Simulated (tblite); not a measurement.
**GFN2-xTB run of C2HCl2FSi (SMILES C#C[Si](F)(Cl)Cl)**

Aim: the vertical singlet–triplet gap of C2HCl2FSi at GFN2-xTB, from 2 runs. 

Program for the calculation: tblite 0.8.0.

33 further runs of the same task are left out: 33 set aside as unsound or not needed.

**1. Starting point**

The species is C2HCl2FSi (7 atoms), meant as a singlet with charge 0. SMILES: `C#C[Si](F)(Cl)Cl`. The shape is that of a PBE0-D4/def2-TZVP optimisation.

Bond lengths: C1–C2 1.204 Å, C2–Si3 1.798 Å, Si3–F4 1.578 Å, Si3–Cl5 2.020 Å, Si3–Cl6 2.020 Å, C1–H7 1.067 Å. Angles: C1–C2–Si3 179.2°, C2–Si3–F4 109.4°, C2–Si3–Cl5 110.5°, C2–Si3–Cl6 110.5°, F4–Si3–Cl5 108.1°, F4–Si3–Cl6 108.1°, Cl5–Si3–Cl6 110.2°, C2–C1–H7 179.9°.

**2. Energy and gradient at GFN2-xTB**

File start.xyz:

```xyz
7

C      1.582800    -0.428300     1.175400
C      0.632400    -0.216600     0.466700
Si    -0.781300     0.123400    -0.590500
F     -1.506700    -1.231400    -0.949200
Cl    -0.183000     0.990100    -2.314000
Cl    -2.107300     1.311700     0.362800
H      2.424300    -0.616900     1.803000
```

File calc.py:

```python
import json
import numpy as np
from ase.io import read
from tblite.ase import TBLite
from ase.units import kcal, mol as mol_
from ase.units import Debye

system = read("start.xyz")
start = system.get_positions()

system.calc = TBLite(method="GFN2-xTB", accuracy=0.1, spin_polarization=1.0, verbosity=0)
print(f"E: {system.get_potential_energy() / (kcal / mol_):.6f} kcal/mol")
print(f"Dipole: {np.linalg.norm(system.get_dipole_moment()) / Debye:.4f} D")
print("Charges:", np.round(system.get_charges(), 4))
print("Forces (eV/angstrom):")
for a, F in zip(system, system.get_forces()):
    print(f"{a.symbol:<2} {F[0]:11.6f} {F[1]:11.6f} {F[2]:11.6f}")
json.dump(dict(energy=system.get_potential_energy(), forces=system.get_forces().tolist(), dipole=system.get_dipole_moment().tolist(), charges=system.get_charges().tolist(),
               symbols=system.get_chemical_symbols(), start=start.tolist(), final=system.positions.tolist()), open("results.json", "w"))
```

Command:

```
$ python calc.py
```

The program printed:

```text
E: -12810.004567 kcal/mol
Dipole: 2.1923 D
Charges: [-0.0492 -0.0789  0.6133 -0.217  -0.1888 -0.1887  0.1094]
Forces (eV/angstrom):
C     0.260001   -0.049198    0.192724
C     1.153983   -0.378290    0.874944
Si   -0.630376    1.483074   -0.632745
F    -0.403079   -0.784333   -0.195600
Cl   -0.067992   -0.168161    0.148557
Cl    0.097330   -0.195002   -0.082257
H    -0.409867    0.091911   -0.305623
```

Wall time 1.1 s (1 thread of Intel Xeon at 2.70GHz, shared host).

**3. The triplet**

File run.py:

```python
import json
import numpy as np
from ase import Atoms
from ase.units import Bohr
from tblite.ase import TBLite
from ase.units import kcal, mol as mol_
from ase.units import Debye

system = Atoms(["C", "C", "Si", "F", "Cl", "Cl", "H"], positions=Bohr * np.array([
    [2.991059, -0.809370, 2.221184],
    [1.195063, -0.409315, 0.881935],
    [-1.476443, 0.233192, -1.115883],
    [-2.847250, -2.327009, -1.793728],
    [-0.345820, 1.871018, -4.372826],
    [-3.982220, 2.478754, 0.685593],
    [4.581263, -1.165772, 3.407176],
]))
start = system.get_positions()

system.calc = TBLite(
    method="GFN2-xTB",
    multiplicity=3,
    accuracy=0.1,
    spin_polarization=1.0,
    verbosity=0,
)
print(f"Energy: {system.get_potential_energy() / (kcal / mol_):.6f} kcal/mol")
print(f"Dipole: {np.linalg.norm(system.get_dipole_moment()) / Debye:.4f} D")
for a, q in zip(system, system.get_charges()):
    print(f"{a.symbol}{a.index + 1} {q:+.4f}")
print("Forces (eV/angstrom):")
for a, F in zip(system, system.get_forces()):
    print(f"{a.symbol:<2} {F[0]:11.6f} {F[1]:11.6f} {F[2]:11.6f}")
json.dump(dict(energy=system.get_potential_energy(), forces=system.get_forces().tolist(), dipole=system.get_dipole_moment().tolist(), charges=system.get_charges().tolist(),
               symbols=system.get_chemical_symbols(), start=start.tolist(), final=system.positions.tolist()), open("results.json", "w"))
```

Command:

```
$ python run.py
```

The program printed:

```text
Energy: -12687.717477 kcal/mol
Dipole: 1.6376 D
C1 -0.0569
C2 -0.0579
Si3 +0.5333
F4 -0.2282
Cl5 -0.1480
Cl6 -0.1480
H7 +0.1058
Forces (eV/angstrom):
C     7.668373   -1.512354    5.694572
C    -7.279164    1.506953   -5.413763
Si    1.306590    0.323698    0.900171
F    -0.744932   -0.830519   -0.436214
Cl   -0.049910    0.212717   -0.518378
Cl   -0.478990    0.284976    0.078781
H    -0.421966    0.014530   -0.305168
```

Wall time 0.37 s (1 thread of Intel Xeon at 2.70GHz, shared host).

**4. What came out**

Level: GFN2-xTB.

| quantity | value |
| --- | --- |
| singlet: total energy | -20.41404 Eh |
| singlet: dipole moment | 2.19 D |
| singlet: largest force on an atom | 1.731 eV/Å |
| triplet: total energy | -20.21916 Eh |
| triplet: dipole moment | 1.64 D |
| triplet: largest force on an atom | 9.671 eV/Å |
| vertical energy of the triplet above the singlet | 5.303 eV |

What this shows: At this shape the triplet lies 5.30 eV (512 kJ/mol) above the singlet. The largest force (singlet) is 1.73 eV/Å: the shape isn't a stationary point for this species at this level. Mulliken charges (singlet) run from -0.22 on F4 to +0.61 on Si3. Mulliken charges (triplet) run from -0.23 on F4 to +0.53 on Si3.
